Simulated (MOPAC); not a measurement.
# KAgCl2 at PM7: moving one setting at a time, part 2 of 2

Aim: start from a run with usual settings and see what each changed setting does to the results.

MOPAC 23.2.5. The steps go on from the part before.

### Step 5. Change: method = PM6-D3H4

Input file run.mop:

```
PM6-D3H4 1SCF GRADIENTS AUX(PRECISION=6) THREADS=1
crystal as a cluster of 3x3x1 conventional cells

K 2.098242 1 1.211420 1 6.671687 1
Ag 0.000000 1 -0.000000 1 10.007531 1
Cl 0.000000 1 -0.000000 1 4.770491 1
Cl 0.000000 1 -0.000000 1 15.244570 1
K -0.000000 1 4.845681 1 6.671687 1
Ag -2.098242 1 3.634261 1 10.007531 1
Cl -2.098242 1 3.634261 1 4.770491 1
Cl -2.098242 1 3.634261 1 15.244570 1
K -2.098242 1 8.479942 1 6.671687 1
Ag 8.392966 1 7.268522 1 10.007531 1
Cl 8.392966 1 7.268522 1 4.770491 1
Cl 8.392966 1 7.268522 1 15.244570 1
K 6.294725 1 1.211420 1 6.671687 1
Ag 4.196483 1 -0.000000 1 10.007531 1
Cl 4.196483 1 -0.000000 1 4.770491 1
Cl 4.196483 1 -0.000000 1 15.244570 1
K 4.196483 1 4.845681 1 6.671687 1
Ag 2.098242 1 3.634261 1 10.007531 1
Cl 2.098242 1 3.634261 1 4.770491 1
Cl 2.098242 1 3.634261 1 15.244570 1
K 4.196483 1 2.422841 1 13.343374 1
Ag 2.098242 1 1.211420 1 16.679218 1
Cl 2.098242 1 1.211420 1 11.442178 1
Cl 2.098242 1 1.211420 1 1.901196 1
K 2.098242 1 8.479942 1 6.671687 1
Ag 0.000000 1 7.268522 1 10.007531 1
Cl 0.000000 1 7.268522 1 4.770491 1
Cl 0.000000 1 7.268522 1 15.244570 1
K 2.098242 1 6.057102 1 13.343374 1
Ag -0.000000 1 4.845681 1 16.679218 1
Cl -0.000000 1 4.845681 1 11.442178 1
Cl -0.000000 1 4.845681 1 1.901196 1
K 2.098242 1 3.634261 1 0.000000 1
Ag 0.000000 1 2.422841 1 3.335844 1
Cl -0.000000 1 2.422841 1 18.113865 1
Cl 0.000000 1 2.422841 1 8.572883 1
K 0.000000 1 9.691363 1 13.343374 1
Ag -2.098242 1 8.479942 1 16.679218 1
Cl -2.098242 1 8.479942 1 11.442178 1
Cl -2.098242 1 8.479942 1 1.901196 1
K 0.000000 1 7.268522 1 0.000000 1
Ag -2.098242 1 6.057102 1 3.335844 1
Cl -2.098242 1 6.057102 1 18.113865 1
Cl -2.098242 1 6.057102 1 8.572883 1
K -2.098242 1 10.902783 1 0.000000 1
Ag -4.196483 1 9.691363 1 3.335844 1
Cl -4.196483 1 9.691363 1 18.113865 1
Cl -4.196483 1 9.691363 1 8.572883 1
K 10.491208 1 1.211420 1 6.671687 1
Ag 8.392966 1 -0.000000 1 10.007531 1
Cl 8.392966 1 -0.000000 1 4.770491 1
Cl 8.392966 1 -0.000000 1 15.244570 1
K 8.392966 1 4.845681 1 6.671687 1
Ag 6.294725 1 3.634261 1 10.007531 1
Cl 6.294725 1 3.634261 1 4.770491 1
Cl 6.294725 1 3.634261 1 15.244570 1
K 8.392966 1 2.422841 1 13.343374 1
Ag 6.294725 1 1.211420 1 16.679218 1
Cl 6.294725 1 1.211420 1 11.442178 1
Cl 6.294725 1 1.211420 1 1.901196 1
K 6.294725 1 8.479942 1 6.671687 1
Ag 4.196483 1 7.268522 1 10.007531 1
Cl 4.196483 1 7.268522 1 4.770491 1
Cl 4.196483 1 7.268522 1 15.244570 1
K 6.294725 1 6.057102 1 13.343374 1
Ag 4.196483 1 4.845681 1 16.679218 1
Cl 4.196483 1 4.845681 1 11.442178 1
Cl 4.196483 1 4.845681 1 1.901196 1
K 6.294725 1 3.634261 1 0.000000 1
Ag 4.196483 1 2.422841 1 3.335844 1
Cl 4.196483 1 2.422841 1 18.113865 1
Cl 4.196483 1 2.422841 1 8.572883 1
K 4.196483 1 9.691363 1 13.343374 1
Ag 2.098242 1 8.479942 1 16.679218 1
Cl 2.098242 1 8.479942 1 11.442178 1
Cl 2.098242 1 8.479942 1 1.901196 1
K 4.196483 1 7.268522 1 0.000000 1
Ag 2.098242 1 6.057102 1 3.335844 1
Cl 2.098242 1 6.057102 1 18.113865 1
Cl 2.098242 1 6.057102 1 8.572883 1
K 2.098242 1 10.902783 1 0.000000 1
Ag -0.000000 1 9.691363 1 3.335844 1
Cl -0.000000 1 9.691363 1 18.113865 1
Cl -0.000000 1 9.691363 1 8.572883 1
K 0.000000 1 2.422841 1 13.343374 1
Ag 10.491208 1 1.211420 1 16.679218 1
Cl 10.491208 1 1.211420 1 11.442178 1
Cl 10.491208 1 1.211420 1 1.901196 1
K -2.098242 1 6.057102 1 13.343374 1
Ag 8.392966 1 4.845681 1 16.679218 1
Cl 8.392966 1 4.845681 1 11.442178 1
Cl 8.392966 1 4.845681 1 1.901196 1
K 10.491208 1 3.634261 1 0.000000 1
Ag 8.392966 1 2.422841 1 3.335844 1
Cl 8.392966 1 2.422841 1 18.113865 1
Cl 8.392966 1 2.422841 1 8.572883 1
K -4.196483 1 9.691363 1 13.343374 1
Ag 6.294725 1 8.479942 1 16.679218 1
Cl 6.294725 1 8.479942 1 11.442178 1
Cl 6.294725 1 8.479942 1 1.901196 1
K 8.392966 1 7.268522 1 0.000000 1
Ag 6.294725 1 6.057102 1 3.335844 1
Cl 6.294725 1 6.057102 1 18.113865 1
Cl 6.294725 1 6.057102 1 8.572883 1
K 6.294725 1 10.902783 1 0.000000 1
Ag 4.196483 1 9.691363 1 3.335844 1
Cl 4.196483 1 9.691363 1 18.113865 1
Cl 4.196483 1 9.691363 1 8.572883 1
Tv 12.589450 1 0.000000 1 0.000000 1
Tv -6.294725 1 10.902783 1 0.000000 1
Tv 0.000000 1 -0.000000 1 20.015061 1
```

Started as:

```console
$ mopac run.mop
```

What it wrote:

```text
4 METHOD
 *  1SCF       - DO 1 SCF AND THEN STOP
 *  THREADS=1  - MULTI-THREADING NOT USED
 *  T=         - A TIME OF 172800.0 SECONDS REQUESTED
 *  DUMP=N     - RESTART FILE WRITTEN EVERY 7200.0 SECONDS REQUESTED
 *  AUX        - OUTPUT AUXILIARY INFORMATION
 *  GRADIENTS  - ALL GRADIENTS TO BE PRINTED
 *******************************************************************************
PM6-D3H4 1SCF GRADIENTS AUX(PRECISION=6) THREADS=1
 crystal as a cluster of 3x3x1 conventional cells

   ATOM   CHEMICAL          X               Y               Z
  NUMBER   SYMBOL      (ANGSTROMS)     (ANGSTROMS)     (ANGSTROMS)

     1       K          2.09824200  *   1.21142000  *   6.67168700  *
     2      Ag          0.00000000  *  -0.00000000  *  10.00753100  *
     3      Cl          0.00000000  *  -0.00000000  *   4.77049100  *
[... 107 lines of this table left out ...]
   111      Tv          0.00000000  *  -0.00000000  *  20.01506100  *

                   THE SYSTEM IS A SOLID

                UNIT CELL TRANSLATION VECTORS

              X                Y              Z
    T1 =    12.5894500      0.0000000      0.0000000
    T2 =    -6.2947250     10.9027830      0.0000000
    T3 =     0.0000000     -0.0000000     20.0150610

          CARTESIAN COORDINATES

    NO.       ATOM           X           Y           Z

     1         K          2.0982      1.2114      6.6717
     2        Ag          0.0000     -0.0000     10.0075
     3        Cl          0.0000     -0.0000      4.7705
[... 104 lines of this table left out ...]
   108        Cl          4.1965      9.6914      8.5729

 General Reference for PM6:
 "Optimization of Parameters for Semiempirical Methods V: Modification of NDDO Approximations
 and Application to 70 Elements", J. J. P. Stewart, J. Mol. Mod., 13, 1173-1213 (2007)

           Empirical Formula: K27 Ag27 Cl54  =   108 atoms

      RHF CALCULATION, NO. OF DOUBLY OCCUPIED LEVELS = 351

                   THE SYSTEM IS A SOLID

                UNIT CELL TRANSLATION VECTORS

              X                Y              Z
    T1 =    12.5894500      0.0000000      0.0000000
    T2 =    -6.2947250     10.9027830      0.0000000
    T3 =     0.0000000     -0.0000000     20.0150610

 -------------------------------------------------------------------------------
 PM6-D3H4 1SCF GRADIENTS AUX(PRECISION=6) THREADS=1
 crystal as a cluster of 3x3x1 conventional cells

     1SCF WAS SPECIFIED, SO BFGS WAS NOT USED
     SCF FIELD WAS ACHIEVED

                              PM6-D3H4 CALCULATION
                                                       MOPAC v23.2.5 Linux

          FINAL HEAT OF FORMATION =       -444.82113 KCAL/MOL =   -1861.13162 KJ/MOL
          H.o.F. per unit cell    =        -16.47486 KCAL, for 27 unit cells, unit cell = K1 Ag1 Cl2

[... 4 lines left out ...]
          MOLECULAR WEIGHT        =       5882.5521         POINT GROUP:  C1
[... 35 lines left out ...]
       FINAL  POINT  AND  DERIVATIVES
[... 145 lines left out ...]
  67   Cl        4.196483000     4.845681000    11.442178000
[... 40 lines of this table left out ...]
 108   Cl        4.196483000     9.691363000     8.572883000

           Empirical Formula: K27 Ag27 Cl54  =   108 atoms

                  EIGENVALUES
 -31.35001 -31.35001 -31.25589 -31.25587 -31.25582 -31.25579 -31.25565 -31.25564
 -31.25261 -31.25254 -31.25247 -31.25247 -31.25238 -31.25232 -31.24052 -31.23673
 -31.23673 -31.23664 -31.23664 -31.23661 -31.23660 -31.22483 -31.21319 -31.21319
[... 101 lines of this table left out ...]
  92.07514  92.07515  92.07515  92.07518  92.07518

              NET ATOMIC CHARGES AND DIPOLE CONTRIBUTIONS

  ATOM NO.   TYPE          CHARGE      No. of ELECS.   s-Pop       p-Pop       d-Pop
    1          K           0.799766        0.2002     0.00124     0.19900
    2         Ag           0.584184       10.4158     0.38548     0.04566     9.98468
    3         Cl          -0.691985        7.6920     1.99669     5.69446     0.00084
[... 104 lines of this table left out ...]
  108         Cl          -0.691981        7.6920     1.99669     5.69445     0.00084

          ATOMIC ORBITAL ELECTRON POPULATIONS

     Atom    s        px        py        pz      x^2-y^2     xz        z^2       yz        xy
    1  K   0.00124   0.06252   0.06252   0.07396
    2 Ag   0.38548   0.01689   0.01688   0.01189   1.99977   1.99936   1.98641   1.99936   1.99977
    3 Cl   1.99669   1.89170   1.89171   1.91105   0.00015   0.00021   0.00011   0.00021   0.00015
[... 104 lines of this table left out ...]
  108 Cl   1.99669   1.89171   1.89170   1.91104   0.00015   0.00021   0.00011   0.00021   0.00015

 **********************
 *                    *
 * JOB ENDED NORMALLY *
 *                    *
 **********************

 TOTAL JOB TIME:           109.09 SECONDS

 == MOPAC DONE ==
```

Run time: 1.8 min. Hardware: 1 thread of Arm Neoverse V2, shared host; peak memory 0.19 GiB.

Totals of another method or basis aren't compared here.

### Step 6. Change: method = MNDO

Changes to run.mop since step 5:

```diff
@@ -1,2 +1,2 @@
-PM6-D3H4 1SCF GRADIENTS AUX(PRECISION=6) THREADS=1
+MNDO 1SCF GRADIENTS AUX(PRECISION=6) THREADS=1
 crystal as a cluster of 3x3x1 conventional cells
```

Started as:

```console
$ mopac run.mop
```

What it wrote:

```text
[... start of the log left out ...]
   101         K          8.3930      7.2685      0.0000
   102        Ag          6.2947      6.0571      3.3358
   103        Cl          6.2947      6.0571     18.1139
   104        Cl          6.2947      6.0571      8.5729
   105         K          6.2947     10.9028      0.0000
   106        Ag          4.1965      9.6914      3.3358
   107        Cl          4.1965      9.6914     18.1139
   108        Cl          4.1965      9.6914      8.5729

 Cl: (MNDO): M.J.S.DEWAR, H.S.RZEPA, J. COMP. CHEM., 4, 158, (1983)
  K: (MNDO): J. J. P. STEWART, J. MOL. MOD., 10, 155-164 (2004)
 DATA ARE NOT AVAILABLE FOR ELEMENT NO. 47

          SOME ELEMENTS HAVE BEEN SPECIFIED FOR WHICH
          NO PARAMETERS ARE AVAILABLE.  CALCULATION STOPPED.

          Parameters for some elements are missing

           Empirical Formula: K27 Ag27 Cl54  =   108 atoms

 ******************************************************************************
 *                                                                            *
 *     Error and normal termination messages reported in this calculation     *
 *                                                                            *
 * Parameters for some elements are missing                                   *
 * JOB ENDED NORMALLY                                                         *
 *                                                                            *
 ******************************************************************************

 TOTAL JOB TIME:             0.01 SECONDS

 == MOPAC DONE ==
```

Run time: 0.04 s. Hardware: 1 thread of Arm Neoverse V2, shared host; peak memory 0.015 GiB.

The program refused the job: «Parameters for some elements are missing».

### Step 7. Change: method = PM8

Changes to run.mop since step 6:

```diff
@@ -1,2 +1,2 @@
-MNDO 1SCF GRADIENTS AUX(PRECISION=6) THREADS=1
+PM8 1SCF GRADIENTS AUX(PRECISION=6) THREADS=1
 crystal as a cluster of 3x3x1 conventional cells
```

Started as:

```console
$ mopac run.mop
```

What it wrote:

```text
[... start of the log left out ...]
   101         K          8.3930      7.2685      0.0000
   102        Ag          6.2947      6.0571      3.3358
   103        Cl          6.2947      6.0571     18.1139
   104        Cl          6.2947      6.0571      8.5729
   105         K          6.2947     10.9028      0.0000
   106        Ag          4.1965      9.6914      3.3358
   107        Cl          4.1965      9.6914     18.1139
   108        Cl          4.1965      9.6914      8.5729

 DATA ARE NOT AVAILABLE FOR ELEMENT NO. 17
 DATA ARE NOT AVAILABLE FOR ELEMENT NO. 19
 DATA ARE NOT AVAILABLE FOR ELEMENT NO. 47

          SOME ELEMENTS HAVE BEEN SPECIFIED FOR WHICH
          NO PARAMETERS ARE AVAILABLE.  CALCULATION STOPPED.

          Parameters for some elements are missing

           Empirical Formula: K27 Ag27 Cl54  =   108 atoms

 ******************************************************************************
 *                                                                            *
 *     Error and normal termination messages reported in this calculation     *
 *                                                                            *
 * Parameters for some elements are missing                                   *
 * JOB ENDED NORMALLY                                                         *
 *                                                                            *
 ******************************************************************************

 TOTAL JOB TIME:             0.00 SECONDS

 == MOPAC DONE ==
```

Wall time 0.04 s (1 thread of Arm Neoverse V2, shared host); peak memory 0.015 GiB.

The program refused the job: «Parameters for some elements are missing».

### Step 8. Change: cluster = 1x1x1

Input file run.mop:

```
PM7 1SCF GRADIENTS AUX(PRECISION=6) THREADS=1
crystal as a cluster of 1x1x1 conventional cells

K 2.098242 1 1.211420 1 6.671687 1
Ag -2.098242 1 3.634261 1 10.007531 1
Cl 0.000000 1 -0.000000 1 4.770491 1
Cl 0.000000 1 -0.000000 1 15.244570 1
K 0.000000 1 2.422841 1 13.343374 1
Ag 2.098242 1 1.211420 1 16.679218 1
Cl 2.098242 1 1.211420 1 11.442178 1
Cl 2.098242 1 1.211420 1 1.901196 1
K 2.098242 1 3.634261 1 0.000000 1
Ag -0.000000 1 2.422841 1 3.335844 1
Cl -0.000000 1 2.422841 1 18.113865 1
Cl -0.000000 1 2.422841 1 8.572883 1
Tv 4.196483 1 0.000000 1 0.000000 1
Tv -2.098242 1 3.634261 1 0.000000 1
Tv 0.000000 1 -0.000000 1 20.015061 1
```

Started as:

```console
$ mopac run.mop
```

What it wrote:

```text
[... start of the log left out ...]
    10        Ag         -0.0000      2.4228      3.3358
    11        Cl         -0.0000      2.4228     18.1139
    12        Cl         -0.0000      2.4228      8.5729

 General Reference for PM7:
 "Optimization of Parameters for Semiempirical Methods VI: More Modifications to the
 NDDO Approximations and Re-optimization of Parameters", J. J. P. Stewart, J. Mol. Mod., 1:32, 19 (2013)

           Empirical Formula: K3 Ag3 Cl6  =    12 atoms

          Translation vector length 1:    4.196 Angstroms
          Translation vector length 2:    4.196 Angstroms
          Translation vector length 3:   20.015 Angstroms

          Distance between faces 2 and 3 is unreasonably small: 3.634 Angstroms, min: 4.000
          Distance between faces 1 and 3 is unreasonably small: 3.634 Angstroms, min: 4.000

          One or more translation vectors are unreasonably small
          To over-ride this safety check, add keyword 'GEO-OK'

 ******************************************************************************
 *                                                                            *
 *     Error and normal termination messages reported in this calculation     *
 *                                                                            *
 * One or more translation vectors are unreasonably small                     *
 * JOB ENDED NORMALLY                                                         *
 *                                                                            *
 ******************************************************************************

 TOTAL JOB TIME:             0.00 SECONDS

 == MOPAC DONE ==
```

It took 0.04 s on 1 thread of Arm Neoverse V2, shared host; peak memory 0.014 GiB.

The program refused the job.

### Step 9. Results

The summary covers parts 1 to 2.

| change | ends | gap (eV) | energy (meV/atom) | pressure (GPa) | time |
| --- | --- | --- | --- | --- | --- |
| none | converged | 6.86 | 0 | – | 25 s |
| method = MNDOD | refused | – | – | – | 0.04 s |
| CUTOFP = 10 | converged | +0.01 | -15.5 | – | 16 s |
| method = PM6-D3H4 | converged | -4.66 | – | – | 1.8 min |
| method = MNDO | refused | – | – | – | 0.04 s |
| method = PM8 | refused | – | – | – | 0.04 s |
| cluster = 1x1x1 | refused | – | – | – | 0.04 s |

The first row holds values, the others changes from it. Keys are the program's: temperature in eV (tblite) or K (CP2K), cutoffs in Ry, CUTOFP in Å. CUTOFP = 10 moves the energy by -15.5 meV/atom. 4 of the 6 changes gave no result. The changed runs test settings; they are no properties of the crystal.
